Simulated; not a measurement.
# C on GdMg2 (111), part 2 of 4

Aim: for GdMg2, cut and relax a (111) slab, then compare the adsorption sites of C.

DFT PBE+U, scalar-relativistic, plane waves, PAW. Earlier steps stand in the parts before.

### Step 5. The clean surface, relaxed

input.yaml reads:

```yaml
crystal:
  lattice:
    - [6.0849394204, 0.0, 0.0]
    - [-3.0424697102, 5.2697121185, 0.0]
    - [0.0, 0.0, 23.2104152899]
  atoms:
    - { symbol: Gd, position: [0.3333333333, 0.6666666667, 0.3662149037], spin: 8.29 }
    - { symbol: Mg, position: [0.6666666667, 0.3333333333, 0.392971923] }
    - { symbol: Gd, position: [0.0, 0.0, 0.4197289422], spin: 8.29 }
    - { symbol: Mg, position: [0.5, 0.5, 0.5] }
    - { symbol: Mg, position: [0.5, 0.0, 0.5] }
    - { symbol: Mg, position: [0.0, 0.5, 0.5] }
    - { symbol: Gd, position: [0.0, 0.0, 0.5802710578], spin: 8.29 }
    - { symbol: Mg, position: [0.3333333333, 0.6666666667, 0.607028077] }
    - { symbol: Gd, position: [0.6666666667, 0.3333333333, 0.6337850963], spin: 8.29 }
basis:
  ecutwfc: 420
kpoints:
  mp_grid: { grid: [6, 6, 1] }
hamiltonian:
  xc: pbe
  hubbard: { sites: [{ species: Gd, l: f, u_eff: 6.0 }] }
scf:
  occupations: { method: gaussian, width: 0.1 }
  lower_state_search: "off"
output:
  forces: true
  eigenvalues: true
  populations: true
  write_density: true
  write_potential: true
  elf: true
  volumetric_format: npy
magnetization:
  spin_polarized: true
relax:
  adjacent_minimum: "off"
  f_tol: 0.03
  max_steps: 70
  constraints: [{ sites: [0, 1, 2] }]
efield:
  axis: 3
  dipole_correction: true
  ramp_width: 0.04
```

Command:

```
> dft run input.yaml --threads 4 --pin off --max-ram 10240MiB --backend cpu --events-out ev --progress --plain --runs-dir out
```

Log:

```text
Warning: RAYON_NUM_THREADS=4 ignored (pool sized by the plan → 4); use --threads N
Gd: projections on atomic orbitals take those of the free atom [Kr 4d10] 4f7 5s2 5p6 5d1 6s2, of charge +0.00 (hamiltonian.pseudopotentials.projection_atoms); the dataset's partial waves leave at most 2.5e-4 of an orbital's norm unspanned inside its sphere
Mg: projections on atomic orbitals take those of the free atom [He] 2s2 2p6 3s2, of charge +0.00 (hamiltonian.pseudopotentials.projection_atoms); the dataset's partial waves leave at most 2.0e-8 of an orbital's norm unspanned inside its sphere
Engine: dft, x86_64-unknown-linux-gnu
Pseudopotentials: kind: paw
Pseudopotential: Gd, paw, valence charge 18, recommended cutoff 420 eV (normal), Gd.paw
Pseudopotential: Mg, paw, valence charge 10, recommended cutoff 420 eV (normal), Mg.paw
Functional definition: PBE
  parameter kappa = 0.804
  parameter beta = 0.06672455060314922
  exchange = pbe_x(kappa = kappa, mu = beta*pi^2/3)
  correlation = pbe_c(beta = beta)
Crystal: 9 atoms, lattice volume = 744.262 Å³
Basis set: ecut = 420 eV, 14555 PW (Γ), exchange–correlation on 90×90×320 points (8 copies of the dense FFT grid, shifted against one another)
Bands: 94, of which v1, the nominal top of the filled ones, is band 61 counted from 1 (60 counted from 0)
Symmetry: 6 space group operations
k-points: 7 of 36 (time reversal used)
Non-local potential: Gd, projectors of the file, l = 0: 3, l = 1: 2, l = 2: 2, l = 3: 3
Non-local potential: Mg, projectors of the file, l = 0: 3, l = 1: 2, l = 2: 1
PAW form: soft (Blöchl's): semilocal exchange-correlation on the pseudo side does not see the compensation charge
PAW one-centre angular grid: Gd, 590 points (default); XC on 64 Gauss nodes
PAW one-centre angular grid: Mg, 110 points (default); XC on 64 Gauss nodes
Initial density: superposition of atomic densities (neutral atoms: chi_scale 0, normalization atom)
Starting moments: Σ|m| = 33.16 μB on 4 of 9 sites
Initial wavefunctions: pseudopotential atomic-orbital guess
Functional: x = pbe(κ = 0.804, μ = 0.2195149727645171), c = pbe(β = 0.06672455060314922)
SCF iter   1: F=—  HF=-46936.880744 eV  |F-HF|=—  |Δ(HF+E_count)|=         —  Δρ=1.09e-1 (↑8.61e-2 ↓1.09e-1)  dr2=1.68e1  dr2_m=6.47e1  M=34.060 μB ∫|m|=34.176 μB  β_m=1.00  ethr=3.10e-3  p=0.000 e·Å  D=6.86e-14 V/Å  ΔV_dip=-0.00 eV  dr2_dipole=6.07e-7  V_vac-E_F(+/−)=5.18/5.18 eV  ⟨swp⟩=9.7  Hψ=6454  notcnv=0
efield: sawtooth ramp at fractional position 0.9800 (placed from the atoms, in the widest stretch of the axis that holds none; the zero of the levels goes with the place), width 0.0400; the density the first Hamiltonian is built on has a dipole p = 0.000 e·Å; the dipole correction subtracts the counter field D = 6.86e-14 V/Å, which shifts the + side's vacuum level by -0.00 eV against the − side's; the planar-averaged density in the ramp window peaks in size at 4.5e-7 e/Å³
preconditioner: auto → none  [metal: Δε(μ)=0.023 eV  Ē_g=7.199 eV  σ=0.100 eV  W_gap=0.13  n_scr=92 (ndim 8)  ℏωp=9.6 eV  f_vac=0.564  D(μ)=13.57/eV (n_scr^D=78)  sad-step TF]
SCF iter   2: F=—  HF=-46925.042429 eV  |F-HF|=—  |Δ(HF+E_count)|=    1.18e1  Δρ=1.60e-2 (↑6.26e-3 ↓1.60e-2)  dr2=1.24e1  dr2_m=4.44e-1  M=33.279 μB ∫|m|=33.408 μB  β_m=0.30  ethr=3.10e-3  p=0.000 e·Å  D=3.70e-8 V/Å  ΔV_dip=-0.00 eV  dr2_dipole=2.35e-7  V_vac-E_F(+/−)=5.10/5.10 eV  ⟨swp⟩=3.0  Hψ=2865  notcnv=0  defer=128  κ⁻¹=1.0e0(r=1)
SCF iter   3: F=—  HF=-46939.021118 eV  |F-HF|=—  |Δ(HF+E_count)|=    1.40e1  Δρ=1.66e-2 (↑1.66e-2 ↓9.44e-3)  dr2=3.88e1  dr2_m=6.73e-1  M=34.395 μB ∫|m|=34.587 μB  β_m=0.30  ethr=3.10e-3  p=0.003 e·Å  D=7.85e-4 V/Å  ΔV_dip=-0.02 eV  dr2_dipole=6.34e-3  V_vac-E_F(+/−)=2.70/2.72 eV  ⟨swp⟩=6.0  Hψ=4034  notcnv=0  defer=139  κ⁻¹=5.8e-3(r=2)
SCF iter   4: F=—  HF=-46940.589208 eV  |F-HF|=—  |Δ(HF+E_count)|=    1.57e0  Δρ=5.95e-3 (↑5.95e-3 ↓5.90e-3)  dr2=1.02e0  dr2_m=2.06e-1  M=33.770 μB ∫|m|=33.896 μB  β_m=0.30  ethr=3.10e-3  p=-0.020 e·Å  D=-4.80e-3 V/Å  ΔV_dip=0.11 eV  dr2_dipole=2.10e-1  V_vac-E_F(+/−)=3.87/3.76 eV  ⟨swp⟩=4.2  Hψ=2806  notcnv=0  defer=118  κ⁻¹=3.2e-3(r=3)
SCF iter   5: F=—  HF=-46943.386134 eV  |F-HF|=—  |Δ(HF+E_count)|=    2.80e0  Δρ=8.24e-3 (↑8.24e-3 ↓4.55e-3)  dr2=2.77e1  dr2_m=1.39e-1  M=33.123 μB ∫|m|=33.306 μB  β_m=0.30  ethr=8.37e-4  p=0.162 e·Å  D=3.94e-2 V/Å  ΔV_dip=-0.91 eV  dr2_dipole=1.23e1  V_vac-E_F(+/−)=3.17/4.08 eV  ⟨swp⟩=4.1  Hψ=2508  notcnv=0  defer=149  κ⁻¹=2.4e-3(r=4)
SCF iter   6: F=—  HF=-46943.714809 eV  |F-HF|=—  |Δ(HF+E_count)|=   3.29e-1  Δρ=3.07e-3 (↑3.07e-3 ↓2.45e-3)  dr2=1.01e-1  dr2_m=4.10e-2  M=33.280 μB ∫|m|=33.449 μB  β_m=0.30  ethr=8.37e-4  p=-0.011 e·Å  D=-2.67e-3 V/Å  ΔV_dip=0.06 eV  dr2_dipole=3.17e-3  V_vac-E_F(+/−)=3.50/3.44 eV  ⟨swp⟩=4.3  Hψ=3386  notcnv=0  defer=136  κ⁻¹=6.8e-4(r=5)
SCF iter   7: F=—  HF=-46944.169622 eV  |F-HF|=—  |Δ(HF+E_count)|=   4.55e-1  Δρ=1.68e-3 (↑1.68e-3 ↓1.61e-3)  dr2=3.43e-2  dr2_m=1.45e-2  M=33.296 μB ∫|m|=33.468 μB  β_m=1.20  ethr=8.26e-5  p=0.003 e·Å  D=7.52e-4 V/Å  ΔV_dip=-0.02 eV  dr2_dipole=1.15e-4  V_vac-E_F(+/−)=3.29/3.31 eV  ⟨swp⟩=3.3  Hψ=2182  notcnv=0  defer=136
Mixer restart at iter 7: flushing history
spin-set hold released at iteration 7 (site moments contracting): the magnetisation degrees of freedom join the quasi-Newton model from the next iteration; the mixer history was flushed
SCF iter   8: F=—  HF=-46944.377584 eV  |F-HF|=—  |Δ(HF+E_count)|=   2.08e-1  Δρ=9.40e-4 (↑9.40e-4 ↓6.16e-4)  dr2=2.20e-1  dr2_m=1.32e-3  M=33.439 μB ∫|m|=33.622 μB  β_m=1.20  ethr=2.81e-5  p=0.012 e·Å  D=3.00e-3 V/Å  ΔV_dip=-0.07 eV  dr2_dipole=8.57e-2  V_vac-E_F(+/−)=3.19/3.26 eV  ⟨swp⟩=2.8  Hψ=1985  notcnv=0  defer=140  κ⁻¹=1.0e0(r=1)
SCF iter   9: F=—  HF=-46944.416673 eV  |F-HF|=—  |Δ(HF+E_count)|=   3.91e-2  Δρ=1.68e-3 (↑1.68e-3 ↓6.49e-4)  dr2=9.43e-1  dr2_m=3.68e-3  M=33.423 μB ∫|m|=33.608 μB  β_m=1.20  ethr=2.81e-5  p=-0.024 e·Å  D=-5.87e-3 V/Å  ΔV_dip=0.14 eV  dr2_dipole=4.02e-1  V_vac-E_F(+/−)=3.30/3.16 eV  ⟨swp⟩=2.8  Hψ=1881  notcnv=0  defer=155  κ⁻¹=1.1e-2(r=2)
SCF iter  10: F=—  HF=-46944.511027 eV  |F-HF|=—  |Δ(HF+E_count)|=   9.44e-2  Δρ=4.54e-4 (↑4.54e-4 ↓4.09e-4)  dr2=2.47e-2  dr2_m=1.93e-4  M=33.465 μB ∫|m|=33.651 μB  β_m=1.20  ethr=2.81e-5  p=0.001 e·Å  D=2.86e-4 V/Å  ΔV_dip=-0.01 eV  dr2_dipole=3.25e-5  V_vac-E_F(+/−)=3.24/3.24 eV  ⟨swp⟩=4.5  Hψ=1889  notcnv=0  defer=156  κ⁻¹=3.0e-3(r=3)
SCF iter  11: F=—  HF=-46944.575696 eV  |F-HF|=—  |Δ(HF+E_count)|=   6.47e-2  Δρ=3.26e-4 (↑3.26e-4 ↓2.95e-4)  dr2=6.15e-3  dr2_m=8.15e-5  M=33.521 μB ∫|m|=33.706 μB  β_m=1.20  ethr=2.03e-5  p=0.001 e·Å  D=1.57e-4 V/Å  ΔV_dip=-0.00 eV  dr2_dipole=9.40e-5  V_vac-E_F(+/−)=3.18/3.18 eV  ⟨swp⟩=2.1  Hψ=1635  notcnv=0  defer=137  κ⁻¹=3.6e-4(r=4)
SCF iter  12: F=—  HF=-46944.655894 eV  |F-HF|=—  |Δ(HF+E_count)|=   8.02e-2  Δρ=1.26e-4 (↑1.26e-4 ↓1.11e-4)  dr2=9.38e-4  dr2_m=3.71e-5  M=33.553 μB ∫|m|=33.739 μB  β_m=1.20  ethr=5.04e-6  p=-0.001 e·Å  D=-1.39e-4 V/Å  ΔV_dip=0.00 eV  dr2_dipole=1.70e-4  V_vac-E_F(+/−)=3.12/3.12 eV  ⟨swp⟩=2.7  Hψ=2340  notcnv=0  defer=137  κ⁻¹=1.1e-4(r=5)
SCF iter  13: F=—  HF=-46944.660305 eV  |F-HF|=—  |Δ(HF+E_count)|=   4.41e-3  Δρ=7.67e-5 (↑7.67e-5 ↓5.94e-5)  dr2=2.94e-4  dr2_m=1.21e-5  M=33.525 μB ∫|m|=33.710 μB  β_m=1.20  ethr=7.69e-7  p=0.000 e·Å  D=1.04e-4 V/Å  ΔV_dip=-0.00 eV  dr2_dipole=8.32e-5  V_vac-E_F(+/−)=3.11/3.11 eV  ⟨swp⟩=2.0  Hψ=2241  notcnv=0  defer=137  κ⁻¹=3.5e-5(r=6)
SCF iter  14: F=—  HF=-46944.660908 eV  |F-HF|=—  |Δ(HF+E_count)|=   6.03e-4  Δρ=4.82e-5 (↑4.82e-5 ↓3.88e-5)  dr2=8.53e-5  dr2_m=3.69e-6  M=33.500 μB ∫|m|=33.686 μB  β_m=1.20  ethr=2.41e-7  p=-0.000 e·Å  D=-8.10e-5 V/Å  ΔV_dip=0.00 eV  dr2_dipole=6.42e-6  V_vac-E_F(+/−)=3.11/3.11 eV  ⟨swp⟩=2.0  Hψ=1534  notcnv=0  defer=137  κ⁻¹=7.4e-6(r=7)
SCF iter  15: F=—  HF=-46944.661095 eV  |F-HF|=—  |Δ(HF+E_count)|=   1.87e-4  Δρ=2.25e-5 (↑1.97e-5 ↓2.25e-5)  dr2=1.50e-5  dr2_m=2.96e-7  M=33.477 μB ∫|m|=33.663 μB  β_m=1.20  ethr=1.84e-8  p=0.000 e·Å  D=1.52e-5 V/Å  ΔV_dip=-0.00 eV  dr2_dipole=8.15e-7  V_vac-E_F(+/−)=3.11/3.11 eV  ⟨swp⟩=23.7  Hψ=13266  notcnv=0  κ⁻¹=1.5e-6(r=8)
SCF iter  16: F=-46944.661109 eV  HF=-46944.661109 eV  |F-HF|=2.71e-7  |Δ(HF+E_count)|=   1.38e-5  Δρ=7.62e-6 (↑7.62e-6 ↓7.32e-6)  dr2=1.62e-6  dr2_m=4.11e-8  M=33.466 μB ∫|m|=33.654 μB  ethr=1.23e-8  p=0.000 e·Å  D=6.90e-7 V/Å  ΔV_dip=-0.00 eV  dr2_dipole=1.04e-7  V_vac-E_F(+/−)=3.11/3.11 eV  ⟨swp⟩=14.9  Hψ=11918  notcnv=0
SCF 1 converged in 16 iterations: F = -46944.661109 eV  dr2 = 1.62e-6
relax step   1: F+E_penalty+E_count = -46944.66110911 eV  Δ(F+E_penalty+E_count) = +0.000e0 eV  max|allowed force component| = 5.840e-1 eV/Å  Δτ_max = 0.0000 Å  (16 SCF iters, dr2 threshold 2.25e-5 eV, accepted)
[... 19 lines left out ...]
relax step   2: F+E_penalty+E_count = -46944.80694447 eV  Δ(F+E_penalty+E_count) = -1.458e-1 eV  max|allowed force component| = 3.011e-1 eV/Å  Δτ_max = 0.1902 Å  (12 SCF iters, dr2 threshold 2.13e-5 eV, accepted)
[... 19 lines left out ...]
relax step   3: F+E_penalty+E_count = -46944.84127179 eV  Δ(F+E_penalty+E_count) = -3.433e-2 eV  max|allowed force component| = 6.467e-2 eV/Å  Δτ_max = 0.1941 Å  (14 SCF iters, dr2 threshold 5.67e-6 eV, accepted)
[... 14 lines left out ...]
relax step   4: F+E_penalty+E_count = -46944.84310162 eV  Δ(F+E_penalty+E_count) = -1.830e-3 eV  max|allowed force component| = 2.103e-2 eV/Å  Δτ_max = 0.0175 Å  (11 SCF iters, accepted)
WARN: The output density's exchange-correlation potential varies sharply where the density is thin. Do not read a vacuum level from v_tot or v_xc, or from such a field of the output density. On a cell that repeats whose density bears no net charge and no dipole along the vacuum's axis use v_es (v_loc + v_h of the components); under efield.dipole_correction with no amplitude use v_es + v_field, which holds any external_charges[].barrier, or the levels of the report's work_function block, which leave it out; under a non-zero efield.amplitude the vacuum is tilted and has no level; on a cell that repeats and bears such a dipole with no correction it is tilted too, and efield.dipole_correction with no amplitude gives each side of its ramp a level where efield: is served; in a cell that repeats whose density bears a net charge (total_charge, or a fill off its count) it is curved and has none; of a slab under crystal.periodic whose density bears no net charge use v_es, which has a level on each side, short of where the two are joined; of another it falls or rises all the way out and has none; of a slab beside external_charges read slab_vacuum_level instead, which it has where they leave it neutral. The grid or the basis barely resolves most such structure, and the values can differ between equally converged runs; as a rule a tighter scf.convergence.dr2_threshold does not remove it. Where the density itself ripples (under the LDA too) a higher basis.ecutwfc lessens it. The files hold the spikes' plane waves up to the density's cutoff. Files: v_tot_of_output_density and the like, and their columns of v_z.tsv (output.write_potential); v_xc_of_output_density and the like, and their columns of v_comp_z.tsv (output.write_potential_components). Measured: with its Gaussian average of σ = 0.25 Å subtracted twice, the exchange-correlation potential is over 0.1 eV at 847 of the grid points where the equally averaged density (valence and model cores) is under 1e-3 e/Å³, and 0.719 eV at the most among them, at an averaged density of 1.7e-8 e/Å³. The input density's (outcome.potential() and, of a run that writes arrays, v_tot and v_xc) is over 0.1 eV, so measured, at 85 points of its own thin density, 0.177 eV at the most. See output.write_potential in the manual, Limitations
SCF converged after 11 iterations
Stability not checked: this state was not tested for a lower state beside it, because the mixer in use, unlike msr1, does not test its closes by its own steps (another_mixer; see scf.mixing.algorithm and scf.lower_state_search)
Magnetization: 32.9923 μB (77.4962 up, 44.5038 down)
Absolute magnetization: 33.2367 μB (∫|ρ↑−ρ↓|, with the PAW one-centre terms)
Spin contamination: 0.1466 ħ² per cell (⟨S²⟩ above its minimum at these occupations)
Per-site moments (μB) at R_I (Å): [(7.669044249093062, 1.4344161954868526), (0.013536330886373842, 1.231602429126503), (7.570177865844845, 1.4402763559965248), (0.017157658186435772, 1.2316024291265033), (0.01715765818643627, 1.2316024291265033), (0.017157658186434856, 1.231602429126503), (7.562281278511829, 1.4402763559965248), (0.03621951039822792, 1.3032332275431322), (7.587310595051503, 1.3763035600923963)]
Free energy (F): -46944.843102 eV
Harris-Foulkes:  -46944.843102 eV  (|F-HF|=6.45e-9)
Internal energy: -46944.774245 eV  (E = F + TS)
E sigma→0 (E₀):  -46944.808673 eV
Entropy (-TS):   -0.068856 eV (-7.651 meV/atom)
Fermi energy:    0.985545 eV
Dipole field:    D = -0.009916 V/Å  (p = -0.040787 e·Å, saw-weighted, corrected)
Work function:   Φ+ = 3.2969 eV   Φ− = 3.0668 eV
Levels:          The Fermi level and band energies are counted from a zero that moves with the ramp; work functions are not
--- Per-component energies (eV) ---
  E_band       = -3071.352576
  E_kinetic    = 1984.667800
  E_local      = -92104.903329  (includes V_loc(G=0)·N_el)
  E_nonlocal   = 1619.528891
  E_hartree    = 43624.393208
  E_xc         = -1072.438777
  E_vxc        = -1190.993315  (∫ρ·V_xc dr)
  E_hubbard    = 0.070989  (on-site DFT+U / exact-exchange correction)
  E_vhub       = -83.885670  (the Hubbard potential's part of the band-sum identity)
  E_paw        = -27251.298375  (= ΣΔE_a)
  E_vpaw       = -544.422393  (= ΣTr[D̂ρ^β])
  E_aug_tail   = -0.000014  (compensation charges beyond the density's cutoff)
  E_efield     = 0.000202  (sawtooth field / dipole correction)
  E_vefield    = -0.127751  (∫n·V_field dr)
  E_ewald      = 26255.205160
  E_smearing   = -0.068856  (= −TS)
  E_closure    = 0.000000  (closes the sum)
  Σ components = -46944.843102   (vs F -46944.843102, Δ=0.00e0)
--- Forces (eV/Å), atoms counted from 1 ---
  atom   1  Gd     0.00000000     0.00000000     0.46906366
  atom   2  Mg    -0.00000000    -0.00000000    -0.62103691
  atom   3  Gd     0.00000000     0.00000000     0.14134062
  atom   4  Mg     0.01821479    -0.01051631     0.00472504
  atom   5  Mg     0.00000000     0.02103263     0.00472504
  atom   6  Mg    -0.01821479    -0.01051631     0.00472504
  atom   7  Gd     0.00000000    -0.00000000     0.00703909
  atom   8  Mg     0.00000000    -0.00000000     0.00283124
  atom   9  Gd     0.00000000     0.00000000    -0.01349472
  max |Σ_I F_I| component: 8.19e-5 eV/Å
--- Band table (eV; the first three rows and the last of 14) ---
  k-point 0 ↑: bands = ["-74.8387", "-74.7769", "-74.3789", "-74.3760", "-74.3760", "-45.3712", "-45.2207", "-44.7652", "-44.7459", "-41.6227", "-41.5800", "-41.5800", "-41.5656", "-41.5157", "-41.5157", "-41.1717", "-41.1462", "-41.1462", "-41.1341", "-41.1270", "-41.1270", "-41.1116", "-41.1116", "-41.1030", "-22.7824", "-22.6813", "-22.6813", "-22.6463", "-22.5469", "-22.5469", "-22.2781", "-22.0778", "-22.0778", "-22.0470", "-22.0470", "-22.0369", "-8.1104", "-8.1043", "-8.1043", "-8.0877", "-8.0877", "-8.0653", "-8.0623", "-7.9623", "-7.9566", "-7.9566", "-7.9391", "-7.9391", "-7.9168", "-7.9133", "-7.5258", "-7.5110", "-7.5110", "-7.4897", "-7.4897", "-7.4818", "-7.4769", "-7.4769", "-7.4753", "-7.4738", "-7.4720", "-7.4720", "-7.4627", "-7.4606", "-4.7806", "-3.2003", "-1.3508", "-0.7298", "-0.7298", "-0.3462", "0.0465", "0.0465", "0.2160", "0.2160", "0.3773", "0.4940", "0.7448", "0.7448", "0.8984", "0.8984", "1.3522", "2.1703", "2.3382", "2.3382", "2.7279", "2.7279", "2.8223", "3.7468", "3.8176", "3.8176", "3.8266", "4.0922", "4.2524", "4.2524"]
[... 3 lines left out ...]
Occupation matrices written to <dir>
--- Relaxed structure (4 steps of the walk, 4 accepted, 0 SCFs on fresh bases) ---
  F+E_penalty+E_count = -46944.84310162 eV   max|allowed force component| = 2.103e-2 eV/Å
  atoms:
    - { symbol: Gd, position: [0.33333333333333326, 0.6666666666666666, 0.3662149036999999] }
    - { symbol: Mg, position: [0.6666666666666667, 0.3333333333333333, 0.392971923] }
    - { symbol: Gd, position: [0.0, 0.0, 0.4197289422] }
    - { symbol: Mg, position: [0.4975292902169149, 0.502470709783085, 0.4961646188776555] }
    - { symbol: Mg, position: [0.49752929021691494, -0.004941419566170113, 0.4961646188776555] }
    - { symbol: Mg, position: [0.004941419566170058, 0.502470709783085, 0.4961646188776555] }
    - { symbol: Gd, position: [-5.768035734845323e-18, -1.6480102099558063e-18, 0.5701605049803273] }
    - { symbol: Mg, position: [0.33333333333333326, 0.6666666666666666, 0.6100467282430537] }
    - { symbol: Gd, position: [0.6666666666666667, 0.3333333333333333, 0.6176777502968349] }
--- Löwdin populations: 9 sites ---
  site symbol       q [e]    m [muB]
     0     Gd     18.3550     8.3128
     1     Mg      9.2002    -0.0309
     2     Gd     18.6170     8.0978
     3     Mg      9.1463    -0.0362
     4     Mg      9.1463    -0.0362
     5     Mg      9.1463    -0.0362
     6     Gd     18.6119     8.0805
     7     Mg      9.2027    -0.0243
     8     Gd     18.4621     8.2590
  spilling = 0.017314 (of n_electrons = 122.000000)
```

It took 3.6 min on 4 threads of Intel Xeon at 2.70GHz, shared host; peak memory 2.2 GiB.

Step by step:

| step | E - E(step 1) (eV/cell) | largest force component (eV/Å) |
| --- | --- | --- |
| 1 | 0.0000 | 0.5840 |
| 2 | -0.1458 | 0.3011 |
| 3 | -0.1802 | 0.0647 |
| 4 | -0.1820 | 0.0210 |

Step 1 is the start.

A dipole layer in the vacuum cancels the field that periodic copies would set up if the slab's two faces differ.

Atoms 1, 2, 3 (counted from 1; the input counts from 0) are held at their places.

Read from this run: work function 3.30 eV (top face), 3.07 eV (bottom face); dipole along +c -0.041 e·Å per cell.

Plane-averaged electrostatic potential energy of an electron across the slab, counted from the Fermi level:

(z (Å), V (eV)): (2.61, 3.07), (2.90, 3.07), (3.19, 3.07), (3.77, 3.07), (4.06, 3.06), (4.35, 3.06), (4.64, 3.06), (5.22, 3.04), (5.51, 3.02), (5.80, 2.99), (6.09, 2.93), (6.67, 2.65), (6.96, 2.34), (7.25, 1.79), (7.54, 0.71), (8.12, -3.15), (8.41, -4.92), (8.70, -6.72), (8.99, -8.30), (9.57, -6.16), (9.86, -4.41), (10.15, -3.02), (10.44, -1.95), (11.02, -4.21), (11.32, -8.05), (11.61, -8.95), (11.90, -5.82), (12.48, -1.99), (12.77, -2.74), (13.06, -3.89), (13.35, -5.23), (13.93, -8.62), (14.22, -8.47), (14.51, -6.53), (14.80, -3.73), (15.38, 0.83), (15.67, 1.91), (15.96, 2.51), (16.25, 2.85), (16.83, 3.16), (17.12, 3.22), (17.41, 3.25), (17.70, 3.27), (18.28, 3.29), (18.57, 3.29), (18.86, 3.29), (19.15, 3.30), (19.73, 3.30), (20.02, 3.30), (20.31, 3.30)

Site by site:

| atom | moment in the atom's sphere (μB) | Löwdin electrons |
| --- | --- | --- |
| Gd1 | 7.67 | 18.35 |
| Mg2 | 0.01 | 9.20 |
| Gd3 | 7.57 | 18.62 |
| Mg4 | 0.02 | 9.15 |
| Mg5 | 0.02 | 9.15 |
| Mg6 | 0.02 | 9.15 |
| Gd7 | 7.56 | 18.61 |
| Mg8 | 0.04 | 9.20 |
| Gd9 | 7.59 | 18.46 |

The Löwdin counts miss 2.11 of the 122 electrons, which the atomic orbitals do not span, so they are no charges.

Density in a lattice plane of the grid's cell (edges 6.08 and 23.21 Å, at 0.000 of the third edge), which holds Gd and Mg.

Ten even steps from '0' (0.00 e/Å³) to '9' (25.86 e/Å³):
```
000000
000000
000000
000000
000000
000000
000000
100000
200000
000900
100000
300000
000000
000000
000000
000000
000000
000000
000000
000000
```
Columns run along the first of these edges and rows up along the second, over one cell in 6 and 20 even steps from the bottom left corner. Atoms in the plane (fractional): Gd at (0.00, 0.42), Mg at (0.50, 0.50), Gd at (1.00, 0.57).

ELF in the same plane.

Ten even steps from '0' (0.00) to '9' (0.82):
```
000000
000000
000000
000000
000000
223332
136463
926562
946464
341214
925152
946664
125352
333333
000000
000000
000000
000000
000000
000000
```
Columns run along the first of these edges and rows up along the second, over one cell in 6 and 20 even steps from the bottom left corner. Atoms in the plane (fractional): Gd at (0.00, 0.42), Mg at (0.50, 0.50), Gd at (1.00, 0.57).

Both are smooth fields of the valence electrons: close to the nuclei they are not physical.

Spin density (up less down) in a lattice plane of the grid's cell (edges 6.08 and 23.21 Å, at 0.000 of the third edge), which holds Gd and Mg.

Ten even steps from '0' (0.00 e/Å³) to '9' (5.49 e/Å³):
```
000000
000000
000000
000000
000000
000000
000000
200000
900000
000000
200000
900000
000000
000000
000000
000000
000000
000000
000000
000000
```
Columns run along the first of these edges and rows up along the second, over one cell in 6 and 20 even steps from the bottom left corner. Atoms in the plane (fractional): Gd at (0.00, 0.42), Mg at (0.50, 0.50), Gd at (1.00, 0.57).

Outside the cores ELF peaks at 0.71 beside Mg, off the lines to its neighbours, 1.7 Å from Mg; 0.68 between the atoms, 1.7 Å from Mg.

[end of part 2 of 4]
